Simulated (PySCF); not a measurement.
# CH8GaNS: core binding energies at several levels of theory, part 2 of 2

PySCF 2.14.0. Atoms count from 0.

## Step 7: Core-electron binding energies: HF, X2C

The job: settings as JSON, then the geometry in Å.

```
{"job": {"kind": "xps", "xc": "HF"}, "charge": 0, "multiplicity": 1}
C      2.110747    -0.552556    -0.288580
S      1.134165    -0.283452     1.229522
Ga    -0.450855     1.144325     0.517470
N     -1.914119    -0.328749    -0.058739
H      2.323848     0.394432    -0.804188
H      1.607277    -1.233228    -0.991728
H      3.065834    -1.011001     0.004235
H     -1.250137     1.840028     1.681190
H     -0.158775     1.813945    -0.880179
H     -2.774019     0.034655    -0.470525
H     -2.160315    -0.865613     0.773185
H     -1.494196    -0.981172    -0.720849
```

Method: delta-SCF UKS HF, pcX-2 on the ionised atom, pcseg-1 elsewhere, spin-free X2C.

Log:

```text
ground state, core basis on atom 0 (C), 144 functions
  cycle   1  E = -2433.60010100  |g| = 3.84e-01
  cycle   2  E = -2433.65256650  |g| = 1.62e-01
  cycle   3  E = -2433.65978215  |g| = 4.45e-02
  cycle   4  E = -2433.66064357  |g| = 8.66e-03
  cycle   5  E = -2433.66068428  |g| = 2.84e-03
  cycle   6  E = -2433.66068935  |g| = 9.21e-04
  cycle   7  E = -2433.66068999  |g| = 2.39e-04
  E(ground) = -2433.66068999 Eh
hole in C 1s of atom 0
  cycle   1  E = -2422.41372336  |g| = 1.49e+00
  cycle   2  E = -2422.73443066  |g| = 8.38e-01
  cycle   3  E = -2422.97281593  |g| = 1.17e-01
  cycle   4  E = -2422.97944293  |g| = 2.47e-02
  cycle   5  E = -2422.98025807  |g| = 1.56e-02
  cycle   6  E = -2422.98087481  |g| = 7.81e-03
  cycle   7  E = -2422.98107478  |g| = 2.91e-03
  cycle   8  E = -2422.98110071  |g| = 1.19e-03
  cycle   9  E = -2422.98110429  |g| = 6.32e-04
  cycle  10  E = -2422.98110548  |g| = 3.55e-04
  E(ion) = -2422.98110548 Eh   <S^2> = 0.8017   hole on atom = 1.000   binding energy = 290.606 eV
ground state, core basis on atom 1 (S), 155 functions
  cycle   1  E = -2433.79615393  |g| = 9.85e-02
  cycle   2  E = -2433.79633790  |g| = 9.30e-03
  cycle   3  E = -2433.79634898  |g| = 2.85e-03
  cycle   4  E = -2433.79635102  |g| = 8.74e-04
  cycle   5  E = -2433.79635144  |g| = 2.89e-04
  E(ground) = -2433.79635144 Eh
hole in S 1s of atom 1
  cycle   1  E = -2341.60419841  |g| = 5.05e+00
  cycle   2  E = -2342.64398227  |g| = 1.15e+00
  cycle   3  E = -2342.78992880  |g| = 1.33e-01
  cycle   4  E = -2342.79497140  |g| = 2.63e-02
  cycle   5  E = -2342.79526559  |g| = 5.53e-03
  cycle   6  E = -2342.79529334  |g| = 2.53e-03
  cycle   7  E = -2342.79530280  |g| = 1.27e-03
  cycle   8  E = -2342.79530718  |g| = 5.66e-04
  cycle   9  E = -2342.79530811  |g| = 2.70e-04
  E(ion) = -2342.79530811 Eh   <S^2> = 0.7540   hole on atom = 1.000   binding energy = 2476.265 eV
hole in S 2p of atom 1
  cycle   1  E = -2427.20988567  |g| = 1.49e+00
  cycle   2  E = -2427.57842269  |g| = 5.55e-01
  cycle   3  E = -2427.64204685  |g| = 3.30e-02
  cycle   4  E = -2427.64285578  |g| = 1.52e-02
  cycle   5  E = -2427.64307053  |g| = 7.87e-03
  cycle   6  E = -2427.64318916  |g| = 4.53e-03
  cycle   7  E = -2427.64324745  |g| = 1.98e-03
  cycle   8  E = -2427.64326035  |g| = 6.62e-04
  cycle   9  E = -2427.64326141  |g| = 2.62e-04
  E(ion) = -2427.64326141 Eh   <S^2> = 0.7672   hole on atom = 1.001   binding energy = 167.434 eV
  2p3/2 = 167.022 eV   2p1/2 = 168.206 eV
ground state, core basis on atom 3 (N), 144 functions
  cycle   1  E = -2433.67029157  |g| = 2.92e-02
  cycle   2  E = -2433.67038512  |g| = 5.55e-03
  cycle   3  E = -2433.67039338  |g| = 2.56e-03
  cycle   4  E = -2433.67039519  |g| = 5.55e-04
  cycle   5  E = -2433.67039543  |g| = 1.87e-04
  E(ground) = -2433.67039543 Eh
hole in N 1s of atom 3
  cycle   1  E = -2418.03022490  |g| = 1.83e+00
  cycle   2  E = -2418.46066656  |g| = 9.63e-01
  cycle   3  E = -2418.70208546  |g| = 1.03e-01
  cycle   4  E = -2418.70580941  |g| = 2.11e-02
  cycle   5  E = -2418.70632470  |g| = 1.18e-02
  cycle   6  E = -2418.70654562  |g| = 4.93e-03
  cycle   7  E = -2418.70658710  |g| = 1.50e-03
  cycle   8  E = -2418.70659066  |g| = 3.46e-04
  E(ion) = -2418.70659066 Eh   <S^2> = 0.7762   hole on atom = 1.000   binding energy = 407.186 eV
```

It took 21 s on 1 thread of Intel Xeon Platinum 8259CL at 2.50GHz, shared host; peak memory 0.51 GiB.

The holes in one table. −ε is the ground-state orbital energy:

```csv
hole,stands for,environment,ΔSCF (eV; 2p as the shell's mean),−ε (eV),⟨S²⟩
C1s on C0,C0,methyl carbon bonded to S,290.61,306.1,0.802
S1s on S1,S1,"sulfur bonded to C, Ga",2476.26,2508.7,0.754
S2p on S1,S1,"sulfur bonded to C, Ga",167.42,179.2,0.767
N1s on N3,N3,donor nitrogen of a Lewis adduct,407.19,425.6,0.776
```

With the spin-orbit splitting: S1 2p3/2 167.02, 2p1/2 168.21 eV. The table gives each 2p level as the mean over the whole 2p shell (two parts 2p3/2, one part 2p1/2), which differs a little from the single hole in the log.

## Step 8: Core-electron binding energies: SCAN, X2C

Settings changed since step 7:

```diff
@@ -1,2 +1,2 @@
-{"job": {"kind": "xps", "xc": "HF"}, "charge": 0, "multiplicity": 1}
+{"job": {"kind": "xps", "basis": "pcX-1"}, "charge": 0, "multiplicity": 1}
 C      2.110747    -0.552556    -0.288580
```

With the program's defaults for keys left out, this is: delta-SCF UKS SCAN, pcX-1 on the ionised atom, pcseg-1 elsewhere, spin-free X2C.

Log:

```text
ground state, core basis on atom 0 (C), 123 functions
  cycle   1  E = -2436.50138177  |g| = 4.27e-01
  cycle   2  E = -2436.46797558  |g| = 5.52e-01
  cycle   3  E = -2436.55377870  |g| = 7.10e-02
  cycle   4  E = -2436.55558274  |g| = 2.14e-02
  cycle   5  E = -2436.55571082  |g| = 9.57e-03
  cycle   6  E = -2436.55573854  |g| = 2.40e-03
  cycle   7  E = -2436.55573740  |g| = 4.71e-04
  E(ground) = -2436.83142072 Eh
hole in C 1s of atom 0
  cycle   1  E = -2425.29997420  |g| = 1.50e+00
  cycle   2  E = -2424.22583954  |g| = 1.97e+00
  cycle   3  E = -2425.77699881  |g| = 4.07e-01
  cycle   4  E = -2425.85028813  |g| = 1.71e-01
  cycle   5  E = -2425.86869637  |g| = 5.76e-02
  cycle   6  E = -2425.87038741  |g| = 1.45e-02
  cycle   7  E = -2425.87051722  |g| = 4.21e-03
  cycle   8  E = -2425.87053108  |g| = 2.20e-03
  cycle   9  E = -2425.87053487  |g| = 9.65e-04
  cycle  10  E = -2425.87053437  |g| = 4.05e-04
  E(ion) = -2426.14708929 Eh   <S^2> = 0.7725   hole on atom = 1.000   binding energy = 290.735 eV
ground state, core basis on atom 1 (S), 135 functions
  cycle   1  E = -2436.70003570  |g| = 2.64e-01
  cycle   2  E = -2436.69944083  |g| = 6.67e-02
  cycle   3  E = -2436.69836547  |g| = 9.14e-02
  cycle   4  E = -2436.70069635  |g| = 4.54e-03
  cycle   5  E = -2436.70070013  |g| = 1.74e-03
  cycle   6  E = -2436.70069991  |g| = 3.16e-04
  E(ground) = -2436.96109281 Eh
hole in S 1s of atom 1
  cycle   1  E = -2344.50970150  |g| = 5.08e+00
  cycle   2  E = -2344.83044163  |g| = 2.15e+00
  cycle   3  E = -2345.25586090  |g| = 9.42e-01
  cycle   4  E = -2345.68272145  |g| = 3.16e-01
  cycle   5  E = -2345.72856365  |g| = 1.07e-01
  cycle   6  E = -2345.73438045  |g| = 2.99e-02
  cycle   7  E = -2345.73478483  |g| = 7.07e-03
  cycle   8  E = -2345.73480408  |g| = 3.85e-03
  cycle   9  E = -2345.73481124  |g| = 9.18e-04
  cycle  10  E = -2345.73481182  |g| = 4.67e-04
  E(ion) = -2345.98818870 Eh   <S^2> = 0.7515   hole on atom = 1.000   binding energy = 2475.499 eV
hole in S 2p of atom 1
  cycle   1  E = -2430.05978391  |g| = 1.51e+00
  cycle   2  E = -2429.97455435  |g| = 1.26e+00
  cycle   3  E = -2430.46591424  |g| = 2.69e-01
  cycle   4  E = -2430.50317739  |g| = 1.00e-01
  cycle   5  E = -2430.50758640  |g| = 4.85e-02
  cycle   6  E = -2430.50884232  |g| = 8.49e-03
  cycle   7  E = -2430.50888830  |g| = 2.75e-03
  cycle   8  E = -2430.50889376  |g| = 1.68e-03
  cycle   9  E = -2430.50889732  |g| = 8.00e-04
  cycle  10  E = -2430.50889630  |g| = 3.07e-04
  E(ion) = -2430.77605753 Eh   <S^2> = 0.7551   hole on atom = 1.001   binding energy = 168.303 eV
  2p3/2 = 167.719 eV   2p1/2 = 168.958 eV
ground state, core basis on atom 3 (N), 123 functions
  cycle   1  E = -2436.55657722  |g| = 4.61e-02
  cycle   2  E = -2436.55574746  |g| = 7.13e-02
  cycle   3  E = -2436.55702963  |g| = 4.02e-03
  cycle   4  E = -2436.55703491  |g| = 1.88e-03
  cycle   5  E = -2436.55703184  |g| = 2.54e-04
  E(ground) = -2436.83149276 Eh
hole in N 1s of atom 3
  cycle   1  E = -2420.90794463  |g| = 1.85e+00
  cycle   2  E = -2415.83510074  |g| = 2.86e+00
  cycle   3  E = -2421.03202616  |g| = 8.70e-01
  cycle   4  E = -2421.46891355  |g| = 4.17e-01
  cycle   5  E = -2421.56498750  |g| = 1.83e-01
  cycle   6  E = -2421.58708514  |g| = 5.43e-02
  cycle   7  E = -2421.58902026  |g| = 1.22e-02
  cycle   8  E = -2421.58910531  |g| = 4.13e-03
  cycle   9  E = -2421.58911301  |g| = 2.12e-03
  cycle  10  E = -2421.58911535  |g| = 5.41e-04
  cycle  11  E = -2421.58911633  |g| = 1.90e-04
  E(ion) = -2421.86331964 Eh   <S^2> = 0.7651   hole on atom = 1.000   binding energy = 407.305 eV
```

It took 24 s on 1 thread of Intel Xeon Platinum 8259CL at 2.50GHz, shared host; peak memory 0.41 GiB.

The holes in one table. −ε is the ground-state orbital energy:

```csv
hole,stands for,environment,ΔSCF (eV; 2p as the shell's mean),−ε (eV),⟨S²⟩
C1s on C0,C0,methyl carbon bonded to S,290.74,273.9,0.772
S1s on S1,S1,"sulfur bonded to C, Ga",2475.50,2413.6,0.752
S2p on S1,S1,"sulfur bonded to C, Ga",168.13,156.8,0.755
N1s on N3,N3,donor nitrogen of a Lewis adduct,407.30,387.7,0.765
```

With the spin-orbit splitting: S1 2p3/2 167.72, 2p1/2 168.96 eV. The table gives each 2p level as the mean over the whole 2p shell (two parts 2p3/2, one part 2p1/2), which differs a little from the single hole in the log.

## Step 9: Core-electron binding energies: SCAN, X2C

Settings changed since step 8:

```diff
@@ -1,2 +1,2 @@
-{"job": {"kind": "xps", "basis": "pcX-1"}, "charge": 0, "multiplicity": 1}
+{"job": {"kind": "xps", "basis": "def2-TZVP"}, "charge": 0, "multiplicity": 1}
 C      2.110747    -0.552556    -0.288580
```

With the program's defaults for keys left out, this is: delta-SCF UKS SCAN, def2-TZVP on the ionised atom, pcseg-1 elsewhere, spin-free X2C.

Log:

```text
ground state, core basis on atom 0 (C), 130 functions
  cycle   1  E = -2436.51832139  |g| = 4.35e-01
  cycle   2  E = -2436.48057127  |g| = 5.72e-01
  cycle   3  E = -2436.57267070  |g| = 7.31e-02
  cycle   4  E = -2436.57460077  |g| = 2.32e-02
  cycle   5  E = -2436.57474660  |g| = 9.89e-03
  cycle   6  E = -2436.57476814  |g| = 2.56e-03
  cycle   7  E = -2436.57476916  |g| = 5.15e-04
  cycle   8  E = -2436.57477098  |g| = 1.65e-04
  E(ground) = -2436.85098355 Eh
hole in C 1s of atom 0
  cycle   1  E = -2425.31745290  |g| = 1.47e+00
  cycle   2  E = -2424.24869740  |g| = 1.84e+00
  cycle   3  E = -2425.75162560  |g| = 4.60e-01
  cycle   4  E = -2425.85718051  |g| = 1.64e-01
  cycle   5  E = -2425.87353776  |g| = 5.79e-02
  cycle   6  E = -2425.87523344  |g| = 1.51e-02
  cycle   7  E = -2425.87537466  |g| = 4.09e-03
  cycle   8  E = -2425.87539048  |g| = 2.37e-03
  cycle   9  E = -2425.87539387  |g| = 9.80e-04
  cycle  10  E = -2425.87539437  |g| = 5.11e-04
  cycle  11  E = -2425.87539621  |g| = 1.69e-04
  E(ion) = -2426.15208780 Eh   <S^2> = 0.7716   hole on atom = 1.000   binding energy = 291.132 eV
ground state, core basis on atom 1 (S), 132 functions
  cycle   1  E = -2436.59062309  |g| = 4.52e-02
  cycle   2  E = -2436.58996575  |g| = 6.14e-02
  cycle   3  E = -2436.59110824  |g| = 8.92e-03
  cycle   4  E = -2436.59112185  |g| = 2.63e-03
  cycle   5  E = -2436.59112600  |g| = 4.72e-04
  E(ground) = -2436.85419408 Eh
hole in S 1s of atom 1
  cycle   1  E = -2344.37904638  |g| = 3.45e+00
  cycle   2  E = -2344.34920462  |g| = 1.87e+00
  cycle   3  E = -2344.90379847  |g| = 9.36e-01
  cycle   4  E = -2345.44975633  |g| = 2.02e-01
  cycle   5  E = -2345.46414968  |g| = 1.12e-01
  cycle   6  E = -2345.47130595  |g| = 1.91e-02
  cycle   7  E = -2345.47143790  |g| = 1.03e-02
  cycle   8  E = -2345.47149565  |g| = 1.99e-03
  cycle   9  E = -2345.47149769  |g| = 7.22e-04
  cycle  10  E = -2345.47149984  |g| = 3.89e-04
  E(ion) = -2345.72923157 Eh   <S^2> = 0.7515   hole on atom = 1.000   binding energy = 2479.637 eV
hole in S 2p of atom 1
  cycle   1  E = -2429.94385246  |g| = 1.46e+00
  cycle   2  E = -2429.68450072  |g| = 1.27e+00
  cycle   3  E = -2430.31041461  |g| = 3.32e-01
  cycle   4  E = -2430.38170539  |g| = 9.03e-02
  cycle   5  E = -2430.38547694  |g| = 4.86e-02
  cycle   6  E = -2430.38675210  |g| = 7.96e-03
  cycle   7  E = -2430.38678303  |g| = 4.69e-03
  cycle   8  E = -2430.38679788  |g| = 1.58e-03
  cycle   9  E = -2430.38680403  |g| = 6.83e-04
  cycle  10  E = -2430.38680309  |g| = 1.85e-04
  E(ion) = -2430.65722102 Eh   <S^2> = 0.7554   hole on atom = 1.001   binding energy = 168.628 eV
  2p3/2 = 168.066 eV   2p1/2 = 169.284 eV
ground state, core basis on atom 3 (N), 130 functions
  cycle   1  E = -2436.58428162  |g| = 2.39e-02
  cycle   2  E = -2436.58408133  |g| = 3.42e-02
  cycle   3  E = -2436.58442637  |g| = 4.15e-03
  cycle   4  E = -2436.58442944  |g| = 1.21e-03
  cycle   5  E = -2436.58443206  |g| = 3.54e-04
  E(ground) = -2436.85953701 Eh
hole in N 1s of atom 3
  cycle   1  E = -2420.93402015  |g| = 1.79e+00
  cycle   2  E = -2415.88344076  |g| = 2.67e+00
  cycle   3  E = -2420.97786538  |g| = 9.25e-01
  cycle   4  E = -2421.52365586  |g| = 3.37e-01
  cycle   5  E = -2421.57735989  |g| = 1.81e-01
  cycle   6  E = -2421.59777460  |g| = 5.59e-02
  cycle   7  E = -2421.59987760  |g| = 1.20e-02
  cycle   8  E = -2421.59995906  |g| = 4.60e-03
  cycle   9  E = -2421.59996905  |g| = 2.11e-03
  cycle  10  E = -2421.59997168  |g| = 5.79e-04
  cycle  11  E = -2421.59997485  |g| = 1.86e-04
  E(ion) = -2421.87432333 Eh   <S^2> = 0.7643   hole on atom = 1.000   binding energy = 407.768 eV
```

Wall time 26 s (1 thread of Intel Xeon Platinum 8259CL at 2.50GHz, shared host); peak memory 0.41 GiB.

The holes in one table. −ε is the ground-state orbital energy:

```csv
hole,stands for,environment,ΔSCF (eV; 2p as the shell's mean),−ε (eV),⟨S²⟩
C1s on C0,C0,methyl carbon bonded to S,291.13,273.9,0.772
S1s on S1,S1,"sulfur bonded to C, Ga",2479.64,2414.9,0.752
S2p on S1,S1,"sulfur bonded to C, Ga",168.47,157.1,0.755
N1s on N3,N3,donor nitrogen of a Lewis adduct,407.77,387.7,0.764
```

With the spin-orbit splitting: S1 2p3/2 168.07, 2p1/2 169.28 eV. The table gives each 2p level as the mean over the whole 2p shell (two parts 2p3/2, one part 2p1/2), which differs a little from the single hole in the log.

## Step 10: X-ray photoelectron lines: SCAN, non-relativistic

Settings changed since step 9:

```diff
@@ -1,2 +1,2 @@
-{"job": {"kind": "xps", "basis": "def2-TZVP"}, "charge": 0, "multiplicity": 1}
+{"job": {"kind": "xps", "x2c": false}, "charge": 0, "multiplicity": 1}
 C      2.110747    -0.552556    -0.288580
```

With the program's defaults for keys left out, this is: delta-SCF UKS SCAN, pcX-2 on the ionised atom, pcseg-1 elsewhere, non-relativistic.

Log:

```text
ground state, core basis on atom 0 (C), 144 functions
  cycle   1  E = -2420.36306943  |g| = 4.51e-01
  cycle   2  E = -2420.32642018  |g| = 5.76e-01
  cycle   3  E = -2420.41849622  |g| = 8.02e-02
  cycle   4  E = -2420.42072549  |g| = 2.36e-02
  cycle   5  E = -2420.42086863  |g| = 1.10e-02
  cycle   6  E = -2420.42090480  |g| = 2.54e-03
  cycle   7  E = -2420.42090537  |g| = 4.93e-04
  E(ground) = -2420.69689958 Eh
hole in C 1s of atom 0
  cycle   1  E = -2409.16540717  |g| = 1.50e+00
  cycle   2  E = -2408.03530822  |g| = 2.02e+00
  cycle   3  E = -2409.64733489  |g| = 4.01e-01
  cycle   4  E = -2409.71737195  |g| = 1.81e-01
  cycle   5  E = -2409.73745745  |g| = 5.71e-02
  cycle   6  E = -2409.73897143  |g| = 1.56e-02
  cycle   7  E = -2409.73910914  |g| = 6.64e-03
  cycle   8  E = -2409.73913521  |g| = 2.30e-03
  cycle   9  E = -2409.73913733  |g| = 1.25e-03
  cycle  10  E = -2409.73914217  |g| = 4.66e-04
  E(ion) = -2410.01590183 Eh   <S^2> = 0.7737   hole on atom = 1.000   binding energy = 290.645 eV
ground state, core basis on atom 1 (S), 155 functions
  cycle   1  E = -2420.44919931  |g| = 4.89e-02
  cycle   2  E = -2420.44866395  |g| = 6.12e-02
  cycle   3  E = -2420.44955304  |g| = 8.83e-03
  cycle   4  E = -2420.44957364  |g| = 2.88e-03
  cycle   5  E = -2420.44957499  |g| = 9.57e-04
  cycle   6  E = -2420.44957597  |g| = 8.40e-05
  E(ground) = -2420.71274997 Eh
hole in S 1s of atom 1
  cycle   1  E = -2328.55082706  |g| = 5.04e+00
  cycle   2  E = -2328.62738375  |g| = 2.25e+00
  cycle   3  E = -2328.94171388  |g| = 1.17e+00
  cycle   4  E = -2329.71586127  |g| = 3.17e-01
  cycle   5  E = -2329.75973937  |g| = 1.34e-01
  cycle   6  E = -2329.76834604  |g| = 3.98e-02
  cycle   7  E = -2329.76897022  |g| = 1.41e-02
  cycle   8  E = -2329.76905653  |g| = 5.77e-03
  cycle   9  E = -2329.76907581  |g| = 9.70e-04
  cycle  10  E = -2329.76907643  |g| = 5.78e-04
  cycle  11  E = -2329.76907658  |g| = 3.99e-04
  E(ion) = -2330.02397970 Eh   <S^2> = 0.7517   hole on atom = 1.000   binding energy = 2467.767 eV
hole in S 2p of atom 1
  cycle   1  E = -2413.81048766  |g| = 1.52e+00
  cycle   2  E = -2413.58938644  |g| = 1.35e+00
  cycle   3  E = -2414.20236628  |g| = 3.05e-01
  cycle   4  E = -2414.25581780  |g| = 9.97e-02
  cycle   5  E = -2414.26008646  |g| = 5.01e-02
  cycle   6  E = -2414.26131504  |g| = 1.33e-02
  cycle   7  E = -2414.26140260  |g| = 4.45e-03
  cycle   8  E = -2414.26141541  |g| = 1.79e-03
  cycle   9  E = -2414.26141721  |g| = 6.93e-04
  cycle  10  E = -2414.26141831  |g| = 2.64e-04
  E(ion) = -2414.53102586 Eh   <S^2> = 0.7556   hole on atom = 1.001   binding energy = 168.213 eV
  2p3/2 = 167.654 eV   2p1/2 = 168.876 eV
ground state, core basis on atom 3 (N), 144 functions
  cycle   1  E = -2420.43143057  |g| = 4.83e-02
  cycle   2  E = -2420.43123268  |g| = 3.31e-02
  cycle   3  E = -2420.43140000  |g| = 2.33e-02
  cycle   4  E = -2420.43155865  |g| = 1.23e-03
  cycle   5  E = -2420.43155698  |g| = 3.70e-04
  E(ground) = -2420.70633430 Eh
hole in N 1s of atom 3
  cycle   1  E = -2404.78658177  |g| = 1.85e+00
  cycle   2  E = -2399.52416203  |g| = 2.94e+00
  cycle   3  E = -2404.95395957  |g| = 8.33e-01
  cycle   4  E = -2405.31695860  |g| = 4.69e-01
  cycle   5  E = -2405.44830510  |g| = 1.81e-01
  cycle   6  E = -2405.47002397  |g| = 5.58e-02
  cycle   7  E = -2405.47199148  |g| = 1.29e-02
  cycle   8  E = -2405.47208583  |g| = 3.91e-03
  cycle   9  E = -2405.47209262  |g| = 2.17e-03
  cycle  10  E = -2405.47209654  |g| = 6.29e-04
  cycle  11  E = -2405.47209735  |g| = 2.19e-04
  E(ion) = -2405.74632395 Eh   <S^2> = 0.7654   hole on atom = 1.000   binding energy = 407.083 eV
```

Run time: 28 s. Hardware: 1 thread of Intel Xeon Platinum 8259CL at 2.50GHz, shared host; peak memory 0.5 GiB.

The holes in one table. −ε is the ground-state orbital energy:

```csv
hole,stands for,environment,ΔSCF (eV; 2p as the shell's mean),−ε (eV),⟨S²⟩
C1s on C0,C0,methyl carbon bonded to S,290.64,274.0,0.774
S1s on S1,S1,"sulfur bonded to C, Ga",2467.77,2406.3,0.752
S2p on S1,S1,"sulfur bonded to C, Ga",168.06,156.9,0.756
N1s on N3,N3,donor nitrogen of a Lewis adduct,407.08,387.6,0.765
```

With the spin-orbit splitting: S1 2p3/2 167.65, 2p1/2 168.88 eV. The table gives each 2p level as the mean over the whole 2p shell (two parts 2p3/2, one part 2p1/2), which differs a little from the single hole in the log.

## Step 11: Summary of results

What follows sums up all 2 parts.

```
                                          quantity                 value
                                       point group                    C1
              rotational constants (main isotopes)  5.14, 2.01, 1.79 GHz
                  C1s binding energies, SCAN/pcX-2          C0 290.74 eV
                  S1s binding energies, SCAN/pcX-2         S1 2475.49 eV
                  S2p binding energies, SCAN/pcX-2          S1 168.03 eV
                  N1s binding energies, SCAN/pcX-2          N3 407.26 eV
                 C1s binding energies, B3LYP/pcX-2          C0 290.78 eV
                 S1s binding energies, B3LYP/pcX-2         S1 2473.36 eV
                 S2p binding energies, B3LYP/pcX-2          S1 167.81 eV
                 N1s binding energies, B3LYP/pcX-2          N3 407.23 eV
                  C1s binding energies, PBE0/pcX-2          C0 290.26 eV
                  S1s binding energies, PBE0/pcX-2         S1 2472.77 eV
                  S2p binding energies, PBE0/pcX-2          S1 167.65 eV
                  N1s binding energies, PBE0/pcX-2          N3 406.75 eV
                   C1s binding energies, PBE/pcX-2          C0 289.86 eV
                   S1s binding energies, PBE/pcX-2         S1 2471.45 eV
                   S2p binding energies, PBE/pcX-2          S1 167.30 eV
                   N1s binding energies, PBE/pcX-2          N3 406.30 eV
                    C1s binding energies, HF/pcX-2          C0 290.61 eV
                    S1s binding energies, HF/pcX-2         S1 2476.26 eV
                    S2p binding energies, HF/pcX-2          S1 167.42 eV
                    N1s binding energies, HF/pcX-2          N3 407.19 eV
                  C1s binding energies, SCAN/pcX-1          C0 290.74 eV
                  S1s binding energies, SCAN/pcX-1         S1 2475.50 eV
                  S2p binding energies, SCAN/pcX-1          S1 168.13 eV
                  N1s binding energies, SCAN/pcX-1          N3 407.30 eV
              C1s binding energies, SCAN/def2-TZVP          C0 291.13 eV
              S1s binding energies, SCAN/def2-TZVP         S1 2479.64 eV
              S2p binding energies, SCAN/def2-TZVP          S1 168.47 eV
              N1s binding energies, SCAN/def2-TZVP          N3 407.77 eV
C1s binding energies, SCAN/pcX-2, non-relativistic          C0 290.64 eV
S1s binding energies, SCAN/pcX-2, non-relativistic         S1 2467.77 eV
S2p binding energies, SCAN/pcX-2, non-relativistic          S1 168.06 eV
N1s binding energies, SCAN/pcX-2, non-relativistic          N3 407.08 eV
```

Single values in the summary come from the first run of each kind that ended normally (SCAN/pcX-2), which need not be the best level. The optimisation took 18 steps and gained 0.232 eV; among the close pairs (by a distance rule), Ga2–H8 changed most, from 1.535 to 1.577 Å. No frequency check was run at this level, so the end point may be a saddle.
